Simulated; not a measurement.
# C2H6Ga radical: two Jahn-Teller modes, part 2 of 2

A grid of calculations on C2H6Ga, spin multiplicity 2, to see where the energy is lowest and how it rises around there.

UHF/def2-SVP. Earlier steps stand in the parts before.

**4. Reference: C2H6Ga radical by itself, as typed**

File input.yaml:

```yaml
crystal:
  periodic: [false, false, false]
  atoms:
    - { symbol: C, position_ang: [-0.941388, 1.311519, -1.063723] }
    - { symbol: Ga, position_ang: [8.0e-06, -3.0e-06, -1.0e-05] }
    - { symbol: C, position_ang: [0.94139, -1.31152, 1.063722] }
    - { symbol: H, position_ang: [-1.825039, 0.856056, -1.513655] }
    - { symbol: H, position_ang: [-0.287624, 1.683274, -1.854366] }
    - { symbol: H, position_ang: [-1.250319, 2.145886, -0.431964] }
    - { symbol: H, position_ang: [0.435537, -2.275792, 0.992894] }
    - { symbol: H, position_ang: [1.964799, -1.41588, 0.699759] }
    - { symbol: H, position_ang: [0.962636, -0.99354, 2.107352] }
magnetization:
  spin_polarized: true
  initial_magnetization: 1
basis:
  gaussian: { orbitals: def2-SVP }
hamiltonian:
  xc: hf
output:
  forces: true
```

On the command line:

```bash
$ dft run input.yaml --threads 1 --pin off --max-ram 2560MiB --backend cpu --events-out ev --progress --plain --runs-dir out
```

The program printed:

```text
Warning: RAYON_NUM_THREADS=1 ignored (pool sized by the plan → 1); use --threads N
Engine: dft, aarch64-unknown-linux-gnu
Functional definition: HF
  exchange = exact_x
  correlation = 0
931 factors; integrals over basis functions are off by at most 9.8e-4 eV
mean field evaluation 1: about -54475.7348 eV, gradient 2.3e1 eV
mean field evaluation 2: about -54475.7684 eV, gradient 2.3e1 eV
mean field evaluation 4: about -54478.6208 eV, gradient 2.1e0 eV
mean field evaluation 8: about -54478.6763 eV, gradient 8.3e-2 eV
mean field evaluation 16: about -54478.6766 eV, gradient 5.6e-4 eV
mean field evaluation 32: about -54479.7232 eV, gradient 1.1e-3 eV
mean field evaluation 64: about -54479.7231 eV, gradient 3.9e-3 eV
mean field evaluation 96: about -54479.7231 eV, gradient 5.7e-5 eV
mean field evaluation 128: about -54479.7231 eV, gradient 2.1e-3 eV
mean field evaluation 160: about -54479.3593 eV, gradient 1.8e0 eV
mean field evaluation 192: about -54479.7231 eV, gradient 1.8e-5 eV
mean field evaluation 224: about -54479.7231 eV, gradient 1.9e-4 eV
mean field evaluation 256: about -54479.7232 eV, gradient 1.5e-4 eV
mean field -54479.72317892 eV, -2002.0928991428 hartree, gradient 1.2e-10 eV, S^2 0.772529; 3 other end points of the search recorded, 0 dependent functions left out
the calculation of the forces begins
reference -54479.72317892 eV, -2002.0928991428 hartree; 25, 24 occupied and 65, 66 virtual orbitals, 931 factors
Total energy: -54479.72317892 eV, -2002.0928991428 hartree
Atom 0 at    -0.941388     1.311519    -1.063723 Å, force     0.060166     0.507281    -0.662305 eV/Å
Atom 1 at     0.000008    -0.000003    -0.000010 Å, force    -0.321714    -0.050334     0.222663 eV/Å
Atom 2 at     0.941390    -1.311520     1.063722 Å, force     0.734947    -0.383593     0.111143 eV/Å
Atom 3 at    -1.825039     0.856056    -1.513655 Å, force    -0.022559     0.087984     0.067324 eV/Å
Atom 4 at    -0.287624     1.683274    -1.854366 Å, force    -0.259298     0.119110     0.002528 eV/Å
Atom 5 at    -1.250319     2.145886    -0.431964 Å, force    -0.080379    -0.051815    -0.043648 eV/Å
Atom 6 at     0.435537    -2.275792     0.992894 Å, force     0.002897     0.039486     0.098624 eV/Å
Atom 7 at     1.964799    -1.415880     0.699759 Å, force    -0.063273    -0.169824     0.220474 eV/Å
Atom 8 at     0.962636    -0.993540     2.107352 Å, force    -0.050785    -0.098295    -0.016803 eV/Å
Dipole moment:     0.035285     0.005538    -0.024399 e Å
```

Wall time 15 s (1 thread of Arm Neoverse V2, shared host); peak memory 0.26 GiB.

**5. The grid**

First coordinate, normal mode 8 (851 cm⁻¹, of the parent): 15 values from −0.433 amu½·Å. Second coordinate, normal mode 9 (851 cm⁻¹, of the parent): 15 values from −0.433 amu½·Å.

Nothing else is relaxed (straight displacements along the two mass-weighted modes). Energies count from the ion of charge +0 at the geometry of the relaxed parent of charge +1. Points are written as (first, second).

The modes come from a phonon run on the reference cell, made beforehand.

Displacement patterns for an amplitude of 1 (Å):

| atom | x1 | y1 | z1 | x2 | y2 | z2 |
| --- | --- | --- | --- | --- | --- | --- |
| C1 | -0.075 | -0.018 | 0.044 | 0.020 | 0.062 | 0.060 |
| Ga2 | 0.016 | 0.004 | -0.009 | -0.004 | -0.013 | -0.013 |
| C3 | -0.075 | -0.018 | 0.044 | 0.019 | 0.062 | 0.060 |
| H4 | -0.027 | 0.193 | -0.254 | 0.191 | -0.331 | 0.107 |
| H5 | 0.306 | -0.292 | 0.220 | -0.019 | -0.162 | -0.079 |
| H6 | 0.052 | 0.179 | -0.160 | -0.259 | 0.216 | -0.292 |
| H7 | 0.246 | -0.183 | 0.052 | -0.180 | 0.187 | -0.310 |
| H8 | -0.151 | 0.342 | -0.297 | -0.065 | -0.094 | -0.136 |
| H9 | 0.237 | -0.079 | 0.052 | 0.159 | -0.370 | 0.182 |

Below, 1 of the grid's runs; all are launched alike.

**6. Grid point (0.186 amu½·Å, −0.310 amu½·Å)**

File input.yaml:

```yaml
crystal:
  periodic: [false, false, false]
  atoms:
    - { symbol: C, position_ang: [-0.961353, 1.28881, -1.074054] }
    - { symbol: Ga, position_ang: [0.004324, 0.004912, 0.002231] }
    - { symbol: C, position_ang: [0.921462, -1.334243, 1.053341] }
    - { symbol: H, position_ang: [-1.889179, 0.994461, -1.593854] }
    - { symbol: H, position_ang: [-0.224945, 1.679248, -1.789078] }
    - { symbol: H, position_ang: [-1.160349, 2.112166, -0.371268] }
    - { symbol: H, position_ang: [0.536881, -2.367623, 1.098465] }
    - { symbol: H, position_ang: [1.956921, -1.323306, 0.686707] }
    - { symbol: H, position_ang: [0.957499, -0.893557, 2.060862] }
magnetization:
  spin_polarized: true
  initial_magnetization: 1
basis:
  gaussian: { orbitals: def2-SVP }
hamiltonian:
  xc: hf
output:
  forces: true
```

On the command line:

```bash
$ dft run input.yaml --threads 1 --pin off --max-ram 2560MiB --backend cpu --events-out ev --progress --plain --runs-dir out
```

The program printed:

```text
Warning: RAYON_NUM_THREADS=1 ignored (pool sized by the plan → 1); use --threads N
Engine: dft, aarch64-unknown-linux-gnu
Functional definition: HF
  exchange = exact_x
  correlation = 0
926 factors; integrals over basis functions are off by at most 1.5e-3 eV
mean field evaluation 1: about -54475.9456 eV, gradient 2.2e1 eV
mean field evaluation 2: about -54475.9789 eV, gradient 2.2e1 eV
mean field evaluation 4: about -54479.0802 eV, gradient 2.7e0 eV
mean field evaluation 8: about -54479.7500 eV, gradient 8.3e-1 eV
mean field evaluation 16: about -54479.8295 eV, gradient 8.0e-5 eV
mean field evaluation 32: about -54479.7476 eV, gradient 3.6e-1 eV
mean field evaluation 64: about -54478.7996 eV, gradient 5.2e0 eV
mean field evaluation 96: about -54479.4153 eV, gradient 1.0e0 eV
mean field evaluation 128: about -54479.6414 eV, gradient 1.1e0 eV
mean field -54479.82950907 eV, -2002.0968067037 hartree, gradient 8.5e-7 eV, S^2 0.757232; 3 other end points of the search recorded, 0 dependent functions left out
the calculation of the forces begins
reference -54479.82950907 eV, -2002.0968067037 hartree; 25, 24 occupied and 65, 66 virtual orbitals, 926 factors
Total energy: -54479.82950907 eV, -2002.0968067037 hartree
Atom 0 at    -0.961353     1.288810    -1.074054 Å, force    -1.136721     0.151125    -0.650858 eV/Å
Atom 1 at     0.004324     0.004912     0.002231 Å, force     1.377088     1.339602     0.434635 eV/Å
Atom 2 at     0.921462    -1.334243     1.053341 Å, force    -0.121393    -1.241645     0.420950 eV/Å
Atom 3 at    -1.889179     0.994461    -1.593854 Å, force     0.353000     0.245569     0.132440 eV/Å
Atom 4 at    -0.224945     1.679248    -1.789078 Å, force    -0.250749    -0.174983     0.069513 eV/Å
Atom 5 at    -1.160349     2.112166    -0.371268 Å, force    -0.110227    -0.258608    -0.275727 eV/Å
Atom 6 at     0.536881    -2.367623     1.098465 Å, force     0.261742     0.361362     0.068435 eV/Å
Atom 7 at     1.956921    -1.323306     0.686707 Å, force    -0.296728    -0.139766     0.034725 eV/Å
Atom 8 at     0.957499    -0.893557     2.060862 Å, force    -0.076012    -0.282656    -0.234113 eV/Å
Dipole moment:    -0.239745    -0.241444    -0.085749 e Å
```

Run time: 6.9 s. Hardware: 1 thread of Arm Neoverse V2, shared host; peak memory 0.2 GiB.

Energy on the map's scale: −858 cm⁻¹.

**7. All points together**

115 points were computed, and 110 have no value (skipped by design, atoms too close, or no result). Energies in cm⁻¹, from the ion of charge +0 at the geometry of the relaxed parent of charge +1:

```
normal mode 9 (851 cm⁻¹, of the parent) (amu½·Å) ↓, normal mode 8 (851 cm⁻¹, of the parent) (amu½·Å) →  −0.433  −0.371  −0.310  −0.248  −0.186  −0.124  −0.062  0.000  0.062  0.124  0.186  0.248  0.310  0.371  0.433
                                                                                                 0.433    1782    1678    1584    1015     502       –    −265   −518   −686      –   −758      –   −464   −170    230
                                                                                                 0.371       –       –       –       –     391       –       –      –   −773      –   −848      –   −570      –     97
                                                                                                 0.310     579       –     528     617     348     −58    −379   −618   −776      –   −847   −757   −577      –     70
                                                                                                 0.248       –       –      81       –     262       –       –      –   −708      –   −766      –      –      –      –
                                                                                                 0.186    −248       –    −274       –     −52       –    −259   −456   −584      –   −617   −516   −332    −61    302
                                                                                                 0.124    −524       –    −541       –       –       –       –      –   −420      –      –      –   −101      –    546
                                                                                                 0.062    −711    −756    −720    −618    −469    −297    −147   −162   −234      –   −188      –    179      –    869
                                                                                                 0.000    −810       –    −815       –    −555       –       –      –      –      –   −126      –      –      –      –
                                                                                                −0.062    −822       –    −826       –    −559       –    −182   −141   −256      –   −348      –   −183      –    278
                                                                                                −0.124       –       –       –       –       –       –    −144      –   −409      –      –      –      –      –      –
                                                                                                −0.186    −582       –    −595    −484    −317       –    −108      –   −526   −661   −728   −721   −635   −464   −200
                                                                                                −0.248       –       –    −349       –     −67       –     −85      –      –      –      –      –      –      –      –
                                                                                                −0.310      25       –     −12       –     276       –     −42      –   −603   −770   −858      –   −780   −604   −328
                                                                                                −0.371       –       –       –       –     711       –       –      –   −540      –   −804      –      –      –   −245
                                                                                                −0.433    1026     934     943    1044    1148       –     211      –   −394      –   −657      –   −558      –    −55
```

**8. Outcome**

The summary covers parts 1 to 2.

| quantity | value |
| --- | --- |
| lowest point | (0.186 amu½·Å, −0.310 amu½·Å), −858 cm⁻¹ |
| highest computed point (blank points may lie higher) | (−0.433 amu½·Å, 0.433 amu½·Å), 2640 cm⁻¹ above the lowest |
| time for the whole task | 14 min on 1 thread, shared host |

What this shows: The lowest computed point is at (0.186 amu½·Å, −0.310 amu½·Å), −858 cm⁻¹ from the ion of charge +0 at the geometry of the relaxed parent of charge +1. The highest computed point, (−0.433 amu½·Å, 0.433 amu½·Å), lies 2640 cm⁻¹ above the lowest. Near the degeneracy a single determinant is a rough description.
